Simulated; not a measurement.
# Nb2C3: a trial structure relaxed

Where does Nb2C3 go from the start given, tetradymite type (R-3m, No. 166)?

Method: DFT PBE, scalar-relativistic, plane waves, PAW.

1 further run of the same task is left out (it didn't finish).

### 1 The starting structure

It takes space group R-3m (No. 166, trigonal). Conventional cell: a = 3.019 Å, b = 3.019 Å, c = 20.989 Å, α = 90.00°, β = 90.00°, γ = 120.00°. Nb (site symmetry 3m) is surrounded by 6 C at 2.12 to 2.24 Å. C (site symmetry -3m) has 6 Nb at 2.24 Å as nearest neighbours. Around C (site symmetry 3m) lie 3 Nb at 2.12 Å.

Coordinates:

```cif
data_structure
_symmetry_space_group_name_H-M 'R-3m:H'
_symmetry_Int_Tables_number 166
_cell_length_a 3.0186
_cell_length_b 3.0186
_cell_length_c 20.9890
_cell_angle_alpha 90.000
_cell_angle_beta 90.000
_cell_angle_gamma 120.000
_cell_volume 165.63
loop_
_atom_site_label
_atom_site_type_symbol
_atom_site_symmetry_multiplicity
_atom_site_Wyckoff_symbol
_atom_site_fract_x
_atom_site_fract_y
_atom_site_fract_z
_atom_site_occupancy
Nb1 Nb 6 c 0.33333 0.66667 0.06667 1
C1 C 3 a 0.00000 0.00000 0.00000 1
C2 C 6 c 0.00000 0.00000 0.20950 1
```

### 2 Probe: one point at the start

input.yaml reads:

```yaml
crystal:
  lattice:
    - [1.5092911569, 0.8713896557, 6.9963301086]
    - [-1.5092911569, 0.8713896557, 6.9963301086]
    - [0.0, -1.7427793114, 6.9963301086]
  atoms:
    - { symbol: Nb, position: [0.4, 0.4, 0.4] }
    - { symbol: Nb, position: [0.6, 0.6, 0.6] }
    - { symbol: C, position: [0.0, 0.0, 0.0] }
    - { symbol: C, position: [0.2095, 0.2095, 0.2095] }
    - { symbol: C, position: [0.7905, 0.7905, 0.7905] }
basis:
  ecutwfc: 420
kpoints:
  mp_grid: { grid: [6, 6, 6] }
hamiltonian:
  xc: pbe
scf:
  occupations: { method: gaussian, width: 0.1 }
  lower_state_search: "off"
output:
  forces: true
  stress: true
  eigenvalues: true
```

Run with:

```
$ dft run input.yaml --threads 1 --pin off --max-ram 2560MiB --backend cpu --events-out ev --progress --plain --runs-dir out
```

What it wrote, cut to the lines that bear on the results:

```text
Warning: RAYON_NUM_THREADS=1 ignored (pool sized by the plan → 1); use --threads N
[...]
Pseudopotentials: kind: paw
Pseudopotential: Nb, paw, valence charge 13, recommended cutoff 420 eV (normal), Nb.paw
Pseudopotential: C, paw, valence charge 4, recommended cutoff 420 eV (normal), C.paw
Functional definition: PBE
[...]
Crystal: 5 atoms, lattice volume = 55.209 Å³
Basis set: ecut = 420 eV, 1061 PW (Γ), FFT grids on a1−a3, a2−a3, a3, exchange–correlation on 48×48×100 points (8 copies of the dense FFT grid, shifted against one another)
Bands: 24, of which v1, the nominal top of the filled ones, is band 19 counted from 1 (18 counted from 0)
Symmetry: 12 space group operations
Space group: R-3m (ITA 166), of the structure as read, at distance tolerance 3.8e-5 Å
k-points: 32 of 216
[...]
SCF iter   1: F=—  HF=-9852.814084 eV  |F-HF|=—  |Δ(HF+E_count)|=         —  Δρ=1.45e-2  dr2=7.50e-2  ethr=1.77e-3  ⟨swp⟩=5.7  Hψ=3462  notcnv=0
[...]
SCF iter   7: F=-9852.792932 eV  HF=-9852.792932 eV  |F-HF|=1.15e-8  |Δ(HF+E_count)|=   7.92e-9  Δρ=3.83e-6  dr2=1.88e-8  ethr=2.63e-10  ⟨swp⟩=5.3  Hψ=2727  notcnv=0
[...]
SCF converged after 7 iterations
Free energy (F): -9852.792932 eV
[...]
E sigma→0 (E₀):  -9852.785486 eV
Entropy (-TS):   -0.014891 eV (-2.978 meV/atom)
Fermi energy:    15.203507 eV
[...]
--- Forces (eV/Å), atoms counted from 1 ---
  atom   1  Nb     0.00000000     0.00000000    -0.57749127
  atom   2  Nb     0.00000000    -0.00000000     0.57749127
  atom   3  C      0.00000000     0.00000000     0.00000000
  atom   4  C      0.00000000    -0.00000000     0.15673334
  atom   5  C     -0.00000000     0.00000000    -0.15673334
[...]
--- Stress (GPa, compression-positive) ---
       25.878809       0.000000       0.000000
        0.000000      25.878809      -0.000000
        0.000000      -0.000000      -3.126361
  P = ⅓ Tr σ = 16.2104 GPa (162.104 kbar)
--- Band table (eV; the first three rows and the last of 32) ---
  k-point 0: bands = ["-39.4905", "-39.4563", "-15.8984", "-15.5389", "-15.1892", "-15.1892", "-15.1708", "-15.1708", "2.4786", "5.0531", "5.4710", "10.8600", "11.2834", "11.8128", "11.8128", "13.0371", "13.0371", "16.3815", "16.3815", "16.4554", "16.6695", "16.6695", "17.1990", "17.3349"]
[...]
```

Wall time 1.2 s (1 thread of Intel Xeon 6975P-C (Granite Rapids), shared host); peak memory 0.38 GiB.

The probe gives pressure 16.2 GPa, largest force 0.58 eV/Å, gap on this mesh none (metal). Stress or forces are large, so a loose relaxation on a coarse mesh comes first.

### 3 Coarse relaxation

Changes to input.yaml since step 2:

```diff
@@ -24 +24,6 @@
   eigenvalues: true
+relax:
+  adjacent_minimum: "off"
+  f_tol: 0.04
+  max_steps: 70
+  cell: { stress_tol: 0.4 }
```

Run with:

```
$ dft run input.yaml --threads 1 --pin off --max-ram 2560MiB --backend cpu --events-out ev --progress --plain --runs-dir out
```

What it wrote:

```text
Warning: RAYON_NUM_THREADS=1 ignored (pool sized by the plan → 1); use --threads N
basis.fft_grid_basis auto: the FFT boxes are laid along the combinations [[1, 0, -1], [0, 1, -1], [0, 0, 1]] of the cell's own vectors, 3.019, 3.019 and 7.210 Å long. The dense box has 24×24×50 points. Along the cell's own vectors, as sized, it would have 50×50×50, 4.34 times as many. Of the 12 symmetry operations that the crystal satisfies within crystal.symmetry.tolerance (time reversal apart; of a slab, those that keep its plane) the dense box along the cell's own vectors carries 12, and the one as laid loses 8 of those. basis.fft_grid_basis: typed keeps the cell's own vectors: state it where this run's energies or levels are differenced outside the engine with another run's, or held beside a run that keeps those vectors.
Engine: dft, x86_64-unknown-linux-gnu
[... 4 set-up lines as earlier in the session ...]
  parameter kappa = 0.804
  parameter beta = 0.06672455060314922
  exchange = pbe_x(kappa = kappa, mu = beta*pi^2/3)
  correlation = pbe_c(beta = beta)
Crystal: 5 atoms, lattice volume = 55.209 Å³
Basis set: ecut = 420 eV, 1061 PW (Γ), FFT grids on a1−a3, a2−a3, a3, exchange–correlation on 48×48×100 points (8 copies of the dense FFT grid, shifted against one another)
Bands: 24, of which v1, the nominal top of the filled ones, is band 19 counted from 1 (18 counted from 0)
[... 2 set-up lines as earlier in the session ...]
k-points: 32 of 216
Non-local potential: Nb, projectors of the file, l = 0: 3, l = 1: 2, l = 2: 2, l = 3: 1
Non-local potential: C, projectors of the file, l = 0: 2, l = 1: 2, l = 2: 1
PAW form: soft (Blöchl's): semilocal exchange-correlation on the pseudo side does not see the compensation charge
PAW one-centre angular grid: Nb, 590 points (default); XC on 64 Gauss nodes
PAW one-centre angular grid: C, 110 points (default); XC on 64 Gauss nodes
Initial density: superposition of atomic densities (neutral atoms: chi_scale 0, normalization atom), corrected by the library's trained network
Initial wavefunctions: pseudopotential atomic-orbital guess
Functional: x = pbe(κ = 0.804, μ = 0.2195149727645171), c = pbe(β = 0.06672455060314922)
SCF iter   1: F=—  HF=-9852.814084 eV  |F-HF|=—  |Δ(HF+E_count)|=         —  Δρ=1.45e-2  dr2=7.50e-2  ethr=1.77e-3  ⟨swp⟩=5.7  Hψ=3462  notcnv=0
preconditioner: auto → Kerker (q_TF=auto, 2.564 Å⁻¹)  [metal: Δε(μ)=0.033 eV  Ē_g=7.026 eV  σ=0.100 eV  W_gap=0.18  n_scr=16 (ndim 8)  ℏωp=23.4 eV  f_vac=0.000  D(μ)=2.90/eV (n_scr^D=30)]
SCF iter   2: F=—  HF=-9852.799036 eV  |F-HF|=—  |Δ(HF+E_count)|=   1.50e-2  Δρ=7.31e-3  dr2=2.06e-2  ethr=1.97e-4  ⟨swp⟩=1.0  Hψ=1024  notcnv=0
SCF iter   3: F=—  HF=-9852.792935 eV  |F-HF|=—  |Δ(HF+E_count)|=   6.10e-3  Δρ=7.60e-4  dr2=2.85e-4  ethr=5.43e-5  ⟨swp⟩=2.0  Hψ=1063  notcnv=0
SCF iter   4: F=—  HF=-9852.792940 eV  |F-HF|=—  |Δ(HF+E_count)|=   5.17e-6  Δρ=2.35e-4  dr2=4.84e-5  ethr=7.50e-7  ⟨swp⟩=2.2  Hψ=987  notcnv=0
SCF iter   5: F=—  HF=-9852.792932 eV  |F-HF|=—  |Δ(HF+E_count)|=   8.65e-6  Δρ=5.20e-5  dr2=3.11e-6  ethr=1.27e-7  ⟨swp⟩=2.2  Hψ=906  notcnv=0
SCF iter   6: F=—  HF=-9852.792932 eV  |F-HF|=—  |Δ(HF+E_count)|=   9.38e-8  Δρ=1.51e-5  dr2=3.81e-7  ethr=8.19e-9  ⟨swp⟩=2.1  Hψ=999  notcnv=0
SCF iter   7: F=-9852.792932 eV  HF=-9852.792932 eV  |F-HF|=1.15e-8  |Δ(HF+E_count)|=   7.90e-9  Δρ=3.83e-6  dr2=1.88e-8  ethr=2.63e-10  ⟨swp⟩=5.3  Hψ=2727  notcnv=0
SCF 1 converged in 7 iterations: F = -9852.792932 eV  dr2 = 1.88e-8
relax step   1: F+E_penalty+E_count = -9852.79293164 eV  Δ(F+E_penalty+E_count) = +0.000e0 eV  max|allowed force component| = 5.775e-1 eV/Å  Δτ_max = 0.0000 Å  P = +16.210 GPa  Ω = 55.209 Å³  (7 SCF iters, dr2 threshold 1.00e-7 eV, accepted)
Crystal: 5 atoms, lattice volume = 59.109 Å³
Basis set: ecut = 420 eV, 1127 PW (Γ), FFT grids on a1−a3, a2−a3, a3, exchange–correlation on 48×48×100 points (8 copies of the dense FFT grid, shifted against one another)
Initial density: handed on by an earlier stage of this run
Initial wavefunctions: those handed on with the density
iter 1 solved again at ethr=2.66e-4 eV; its pass at ethr=3.10e-3 eV (dr2=1.01e-1 eV) is discarded
SCF iter   1: F=—  HF=-9853.333303 eV  |F-HF|=—  |Δ(HF+E_count)|=         —  Δρ=1.14e-2  dr2=1.02e-1  ethr=2.66e-4  ⟨swp⟩=1.1  Hψ=5203  notcnv=0
preconditioner: auto → Kerker (q_TF=auto, 2.535 Å⁻¹)  [metal: Δε(μ)=0.016 eV  Ē_g=6.800 eV  σ=0.100 eV  W_gap=0.09  n_scr=16 (ndim 8)  ℏωp=22.7 eV  f_vac=0.000  D(μ)=3.07/eV (n_scr^D=30)]
SCF iter   2: F=—  HF=-9853.321830 eV  |F-HF|=—  |Δ(HF+E_count)|=   1.15e-2  Δρ=6.24e-3  dr2=3.43e-2  ethr=2.66e-4  ⟨swp⟩=1.0  Hψ=768  notcnv=0
SCF iter   3: F=—  HF=-9853.315969 eV  |F-HF|=—  |Δ(HF+E_count)|=   5.86e-3  Δρ=1.01e-3  dr2=1.43e-3  ethr=9.04e-5  ⟨swp⟩=2.4  Hψ=1047  notcnv=0
SCF iter   4: F=—  HF=-9853.315778 eV  |F-HF|=—  |Δ(HF+E_count)|=   1.91e-4  Δρ=3.33e-4  dr2=1.49e-4  ethr=3.77e-6  ⟨swp⟩=2.2  Hψ=972  notcnv=0
SCF iter   5: F=—  HF=-9853.315775 eV  |F-HF|=—  |Δ(HF+E_count)|=   3.39e-6  Δρ=9.50e-5  dr2=6.84e-6  ethr=3.92e-7  ⟨swp⟩=2.1  Hψ=900  notcnv=0
SCF iter   6: F=-9853.315775 eV  HF=-9853.315776 eV  |F-HF|=1.34e-8  |Δ(HF+E_count)|=   9.19e-7  Δρ=2.19e-5  dr2=3.85e-7  ethr=1.32e-9  ⟨swp⟩=4.1  Hψ=3693  notcnv=0
SCF 2 converged in 6 iterations: F = -9853.315775 eV  dr2 = 3.85e-7
relax step   2: F+E_penalty+E_count = -9853.31577549 eV  Δ(F+E_penalty+E_count) = -5.228e-1 eV  max|allowed force component| = 5.886e-1 eV/Å  Δτ_max = 0.0639 Å  P = -0.170 GPa  Ω = 59.109 Å³  energy of the carried Pulay correction = -6.799e-3 eV  (6 SCF iters, dr2 threshold 5.00e-7 eV, accepted)
Crystal: 5 atoms, lattice volume = 59.972 Å³
Basis set: ecut = 420 eV, 1181 PW (Γ), FFT grids on a1−a3, a2−a3, a3, exchange–correlation on 48×48×100 points (8 copies of the dense FFT grid, shifted against one another)
iter 1 solved again at ethr=5.25e-5 eV; its pass at ethr=3.10e-3 eV (dr2=2.00e-2 eV) is discarded
SCF iter   1: F=—  HF=-9853.357029 eV  |F-HF|=—  |Δ(HF+E_count)|=         —  Δρ=4.32e-3  dr2=2.05e-2  ethr=5.25e-5  ⟨swp⟩=1.0  Hψ=4338  notcnv=0
preconditioner: auto → Kerker (q_TF=auto, 2.529 Å⁻¹)  [metal: Δε(μ)=0.034 eV  Ē_g=6.778 eV  σ=0.100 eV  W_gap=0.19  n_scr=16 (ndim 8)  ℏωp=22.5 eV  f_vac=0.000  D(μ)=2.09/eV (n_scr^D=16)]
SCF iter   2: F=—  HF=-9853.355390 eV  |F-HF|=—  |Δ(HF+E_count)|=   1.64e-3  Δρ=2.34e-3  dr2=6.32e-3  ethr=5.25e-5  ⟨swp⟩=1.0  Hψ=769  notcnv=0
SCF iter   3: F=—  HF=-9853.354602 eV  |F-HF|=—  |Δ(HF+E_count)|=   7.88e-4  Δρ=3.37e-4  dr2=2.09e-4  ethr=1.66e-5  ⟨swp⟩=2.1  Hψ=927  notcnv=0
SCF iter   4: F=—  HF=-9853.354567 eV  |F-HF|=—  |Δ(HF+E_count)|=   3.55e-5  Δρ=1.06e-4  dr2=1.55e-5  ethr=5.50e-7  ⟨swp⟩=2.3  Hψ=1046  notcnv=0
SCF iter   5: F=—  HF=-9853.354565 eV  |F-HF|=—  |Δ(HF+E_count)|=   1.60e-6  Δρ=3.53e-5  dr2=1.39e-6  ethr=4.07e-8  ⟨swp⟩=2.2  Hψ=985  notcnv=0
SCF iter   6: F=-9853.354565 eV  HF=-9853.354565 eV  |F-HF|=5.63e-8  |Δ(HF+E_count)|=   1.33e-7  Δρ=9.11e-6  dr2=1.13e-7  ethr=1.32e-9  ⟨swp⟩=5.5  Hψ=3248  notcnv=0
SCF 3 converged in 6 iterations: F = -9853.354565 eV  dr2 = 1.13e-7
relax step   3: F+E_penalty+E_count = -9853.35456484 eV  Δ(F+E_penalty+E_count) = -3.879e-2 eV  max|allowed force component| = 5.256e-1 eV/Å  Δτ_max = 0.0436 Å  P = -0.967 GPa  Ω = 59.972 Å³  energy of the carried Pulay correction = -8.241e-3 eV  (6 SCF iters, dr2 threshold 5.00e-7 eV, accepted)
[... from here on, the SCF cycles and remarks between the steps are left out ...]
relax step   4: F+E_penalty+E_count = -9853.39085688 eV  Δ(F+E_penalty+E_count) = -3.629e-2 eV  max|allowed force component| = 2.160e-1 eV/Å  Δτ_max = 0.0496 Å  P = -0.983 GPa  Ω = 60.825 Å³  energy of the carried Pulay correction = -9.646e-3 eV  (7 SCF iters, dr2 threshold 5.00e-7 eV, accepted)
relax step   5: F+E_penalty+E_count = -9853.41029917 eV  Δ(F+E_penalty+E_count) = -1.944e-2 eV  max|allowed force component| = 1.526e-1 eV/Å  Δτ_max = 0.0448 Å  P = -0.292 GPa  Ω = 61.661 Å³  energy of the carried Pulay correction = -1.100e-2 eV  (6 SCF iters, dr2 threshold 5.00e-7 eV, accepted)
relax step   6: F+E_penalty+E_count = -9853.44859389 eV  Δ(F+E_penalty+E_count) = -3.829e-2 eV  max|allowed force component| = 1.698e-1 eV/Å  Δτ_max = 0.1247 Å  P = +1.083 GPa  Ω = 64.371 Å³  energy of the carried Pulay correction = -1.527e-2 eV  (6 SCF iters, dr2 threshold 5.00e-7 eV, accepted)
relax step   7: F+E_penalty+E_count = -9853.41722590 eV  Δ(F+E_penalty+E_count) = +3.137e-2 eV  max|allowed force component| = 5.359e-1 eV/Å  Δτ_max = 0.0643 Å  P = -4.392 GPa  Ω = 68.065 Å³  energy of the carried Pulay correction = -2.079e-2 eV  (6 SCF iters, dr2 threshold 5.00e-7 eV, rejected (line search))
relax step   8: F+E_penalty+E_count = -9853.44981259 eV  Δ(F+E_penalty+E_count) = -1.219e-3 eV  max|allowed force component| = 1.305e-1 eV/Å  Δτ_max = 0.0689 Å  P = +0.422 GPa  Ω = 66.308 Å³  energy of the carried Pulay correction = -1.821e-2 eV  (8 SCF iters, accepted)
relax step   9: F+E_penalty+E_count = -9853.44021523 eV  Δ(F+E_penalty+E_count) = +9.597e-3 eV  max|allowed force component| = 2.264e-1 eV/Å  Δτ_max = 0.0185 Å  P = -0.908 GPa  Ω = 67.210 Å³  energy of the carried Pulay correction = -1.954e-2 eV  (6 SCF iters, dr2 threshold 5.00e-7 eV, rejected (line search))
relax step  10: F+E_penalty+E_count = -9853.45203609 eV  Δ(F+E_penalty+E_count) = -2.224e-3 eV  max|allowed force component| = 3.105e-3 eV/Å  Δτ_max = 0.0167 Å  P = -0.019 GPa  Ω = 66.076 Å³  energy of the carried Pulay correction = -1.786e-2 eV  (7 SCF iters, accepted)
relax step  11: F+E_penalty+E_count = -9853.49033276 eV  Δ(F+E_penalty+E_count) = -3.830e-2 eV  max|allowed force component| = 3.030e-3 eV/Å  Δτ_max = 0.0000 Å  P = +0.617 GPa  Ω = 66.076 Å³  stress off target by 6.28e-1 GPa  SCF on the basis re-selected at this cell (its energy is not comparable with the rows above)  (6 SCF iters)
relax step  12: F+E_penalty+E_count = -9853.49157329 eV  Δ(F+E_penalty+E_count) = -1.241e-3 eV  max|allowed force component| = 1.436e-2 eV/Å  Δτ_max = 0.0274 Å  P = +0.089 GPa  Ω = 67.014 Å³  energy of the carried Pulay correction = -1.368e-3 eV  (5 SCF iters, dr2 threshold 5.00e-7 eV, accepted)
relax step  13: F+E_penalty+E_count = -9853.49132657 eV  Δ(F+E_penalty+E_count) = +2.467e-4 eV  max|allowed force component| = 1.352e-2 eV/Å  Δτ_max = 0.0312 Å  P = +0.087 GPa  Ω = 67.953 Å³  energy of the carried Pulay correction = -2.813e-3 eV  (7 SCF iters, accepted)
iter 1 solved again at ethr=1.29e-7 eV; its pass at ethr=3.10e-3 eV (dr2=4.88e-5 eV) is discarded
SCF iter   1: F=—  HF=-9853.494480 eV  |F-HF|=—  |Δ(HF+E_count)|=         —  Δρ=1.31e-4  dr2=2.13e-6  ethr=1.29e-7  ⟨swp⟩=4.0  Hψ=5833  notcnv=0
preconditioner: auto → LDOS  [insulator: Δε(μ)=0.101 eV  Ē_g=6.719 eV  σ=0.100 eV  W_gap=0.50  n_scr=18 (ndim 8)  ℏωp=21.1 eV  f_vac=0.041  D(μ)=1.81/eV (n_scr^D=4)  ε∞_Penn≈10.9  β→1.0]
SCF iter   2: F=—  HF=-9853.494498 eV  |F-HF|=—  |Δ(HF+E_count)|=   1.75e-5  Δρ=3.14e-5  dr2=1.03e-6  ethr=5.61e-9  ⟨swp⟩=2.3  Hψ=1273  notcnv=0
SCF iter   3: F=—  HF=-9853.494498 eV  |F-HF|=—  |Δ(HF+E_count)|=   1.40e-7  Δρ=1.22e-5  dr2=2.04e-7  ethr=2.71e-9  ⟨swp⟩=2.0  Hψ=1116  notcnv=0
SCF iter   4: F=—  HF=-9853.494498 eV  |F-HF|=—  |Δ(HF+E_count)|=   1.77e-8  Δρ=2.84e-6  dr2=7.41e-9  ethr=5.38e-10  ⟨swp⟩=2.7  Hψ=1263  notcnv=0
SCF iter   5: F=-9853.494498 eV  HF=-9853.494498 eV  |F-HF|=2.20e-10  |Δ(HF+E_count)|=  5.04e-10  Δρ=5.38e-7  dr2=3.09e-10  ethr=8.42e-12  ⟨swp⟩=5.2  Hψ=3005  notcnv=0
SCF 14 converged in 5 iterations: F = -9853.494498 eV  dr2 = 3.09e-10
relax step  14: F+E_penalty+E_count = -9853.49449762 eV  Δ(F+E_penalty+E_count) = -3.171e-3 eV  max|allowed force component| = 1.329e-2 eV/Å  Δτ_max = 0.0000 Å  P = +0.104 GPa  Ω = 67.953 Å³  stress off target by 1.65e-1 GPa  SCF on the basis re-selected at this cell (its energy is not comparable with the rows above)  (5 SCF iters)
basis re-selected at this cell: Δ(F+E_penalty+E_count) = -3.171e-3 eV, ΔP = +0.017 GPa vs the last step (what re-selecting the basis moved, of the pressure what is left beyond the Pulay correction that the steps carried, after the strain that the cell walked since its last selection, with what the two solves' SCF thresholds leave and, on support functions, any second-order correction that the steps lacked; it is no measure of the basis error at this ecutwfc). This SCF's stress stands 1.65e-1 GPa from its target on what of the cell is left free (relax.cell.stress_tol is 4.00e-1 GPa) and its largest allowed force component is 1.33e-2 eV/Å (relax.f_tol is 4.00e-2 eV/Å): within both
SCF converged after 5 iterations
Free energy (F): -9853.494498 eV
Harris-Foulkes:  -9853.494498 eV  (|F-HF|=2.20e-10)
Internal energy: -9853.485446 eV  (E = F + TS)
E sigma→0 (E₀):  -9853.489972 eV
Entropy (-TS):   -0.009052 eV (-1.810 meV/atom)
Fermi energy:    11.012292 eV
--- Per-component energies (eV) ---
  E_band       = -265.062489
  E_kinetic    = 1043.101111
  E_local      = -2944.669421  (includes V_loc(G=0)·N_el)
  E_nonlocal   = 317.228749
  E_hartree    = 1075.125508
  E_xc         = -492.908067
  E_vxc        = -601.276086  (∫ρ·V_xc dr)
  E_paw        = -6440.273025  (= ΣΔE_a)
  E_vpaw       = -229.698442  (= ΣTr[D̂ρ^β])
  E_aug_tail   = 0.000027  (compensation charges beyond the density's cutoff)
  E_ewald      = -2411.090329
  E_smearing   = -0.009052  (= −TS)
  E_closure    = 0.000000  (closes the sum)
  Σ components = -9853.494498   (vs F -9853.494498, Δ=0.00e0)
--- Forces (eV/Å), atoms counted from 1 ---
  atom   1  Nb    -0.00000000    -0.00000000    -0.01328534
  atom   2  Nb     0.00000000     0.00000000     0.01328534
  atom   3  C      0.00000000     0.00000000     0.00000000
  atom   4  C      0.00000000     0.00000000    -0.00812940
  atom   5  C     -0.00000000    -0.00000000     0.00812940
  max |Σ_I F_I| component: 5.20e-18 eV/Å
--- Stress (GPa, compression-positive) ---
        0.073674       0.000000       0.000000
        0.000000       0.073674      -0.000000
        0.000000      -0.000000       0.165465
  P = ⅓ Tr σ = 0.1043 GPa (1.043 kbar)
--- Band table (eV; the first three rows and the last of 32) ---
  k-point 0: bands = ["-43.6362", "-43.5958", "-19.9385", "-19.5902", "-19.5070", "-19.5070", "-19.4750", "-19.4750", "-0.9887", "1.1907", "2.5609", "7.0876", "7.2012", "7.2012", "8.1311", "8.8003", "8.8003", "11.8884", "11.8884", "11.8962", "12.1964", "12.1964", "13.4427", "13.4427"]
  k-point 1: bands = ["-43.6181", "-43.5824", "-19.8986", "-19.6901", "-19.6223", "-19.5559", "-19.5498", "-19.5006", "-0.4820", "1.5390", "2.2149", "6.7469", "7.1709", "7.5021", "8.4473", "8.7578", "9.1466", "10.0783", "10.5748", "11.8917", "13.0614", "13.2356", "13.6867", "13.9991"]
  k-point 2: bands = ["-43.5802", "-43.5569", "-19.9974", "-19.9415", "-19.7529", "-19.6287", "-19.5637", "-19.5570", "0.3110", "1.7782", "2.3444", "6.5079", "6.8050", "7.7283", "7.8031", "9.5583", "9.6234", "9.8639", "10.7245", "10.9197", "13.2159", "13.5088", "14.1441", "14.9773"]
  k-point 31: bands = ["-43.6362", "-43.5958", "-19.9376", "-19.5912", "-19.5071", "-19.5071", "-19.4750", "-19.4750", "-0.9381", "0.9521", "2.8954", "6.3414", "7.1954", "7.1954", "8.8193", "8.8193", "9.1779", "11.1893", "11.8746", "11.8746", "12.1556", "12.1556", "13.4678", "13.4678"]
--- Relaxed structure (12 steps of the walk, 10 accepted, 2 SCFs on fresh bases) ---
  F+E_penalty+E_count = -9853.49449762 eV   max|allowed force component| = 1.329e-2 eV/Å   (the final SCF, on the basis selected at the relaxed cell)
  cell:  # Å, volume = 67.9531 Å³
    - [1.6013869306735866, 0.9245611755011433, 7.649372040961839]
    - [-1.6013869306735866, 0.9245611755011433, 7.649372040961839]
    - [-9.255939452511171e-33, -1.8491223510022865, 7.649372040961839]
  atoms:
    - { symbol: Nb, position: [0.3912497719854771, 0.3912497719854771, 0.3912497719854771] }
    - { symbol: Nb, position: [0.6087502280145227, 0.6087502280145227, 0.6087502280145227] }
    - { symbol: C, position: [3.9671620956694585e-19, 3.967162095669462e-19, 3.9671620956694594e-19] }
    - { symbol: C, position: [0.23033312780198065, 0.23033312780198065, 0.23033312780198065] }
    - { symbol: C, position: [0.7696668721980191, 0.7696668721980191, 0.7696668721980191] }
```

Wall time 20 s (1 thread of Intel Xeon 6975P-C (Granite Rapids), shared host); peak memory 0.41 GiB.

Step by step:

| step | E - E(step 1) (eV/cell) | largest force component (eV/Å) | pressure (GPa) | volume (Å³) |
| --- | --- | --- | --- | --- |
| 1 | 0.0000 | 0.5775 | 16.21 | 55.21 |
| 2 | -0.5228 | 0.5886 | -0.17 | 59.11 |
| 3 | -0.5616 | 0.5256 | -0.97 | 59.97 |
| 4 | -0.5979 | 0.2160 | -0.98 | 60.83 |
| 5 | -0.6174 | 0.1526 | -0.29 | 61.66 |
| 6 | -0.6557 | 0.1698 | 1.08 | 64.37 |
| 7 | -0.6243 | 0.5359 | -4.39 | 68.07 |
| 8 | -0.6569 | 0.1305 | 0.42 | 66.31 |
| 9 | -0.6473 | 0.2264 | -0.91 | 67.21 |
| 10 | -0.6591 | 0.0031 | -0.02 | 66.08 |
| 11 | -0.6974 | 0.0030 | 0.62 | 66.08 |
| 12 | -0.6986 | 0.0144 | 0.09 | 67.01 |
| 13 | -0.6984 | 0.0135 | 0.09 | 67.95 |
| 14 | -0.7016 | 0.0133 | 0.10 | 67.95 |

Step 1 is the start. Steps 11, 14 each repeat the geometry before them on a plane-wave basis chosen anew, so the energy can jump there without any move. Steps 7, 9 were tried and not accepted.

Lengths and angles in the start's conventional setting:

|  | before | after | change |
| --- | --- | --- | --- |
| a (Å) | 3.019 | 3.203 | +6.1 % |
| b (Å) | 3.019 | 3.203 | +6.1 % |
| c (Å) | 20.989 | 22.948 | +9.3 % |
| volume (Å³/atom) | 11.04 | 13.59 | +23.1 % |
| shortest distance (Å) | 2.116 | 2.119 | +0.1 % |
| space group (0.01 Å) | R-3m | R-3m | same |

The end holds layers, chains or molecules that no bond joins, and this functional has no dispersion term, so the space between them comes out too large.

The run keeps the 12 symmetry operations of the start, so it could not have lowered the symmetry.

(Part 1 of 2 ends here.)
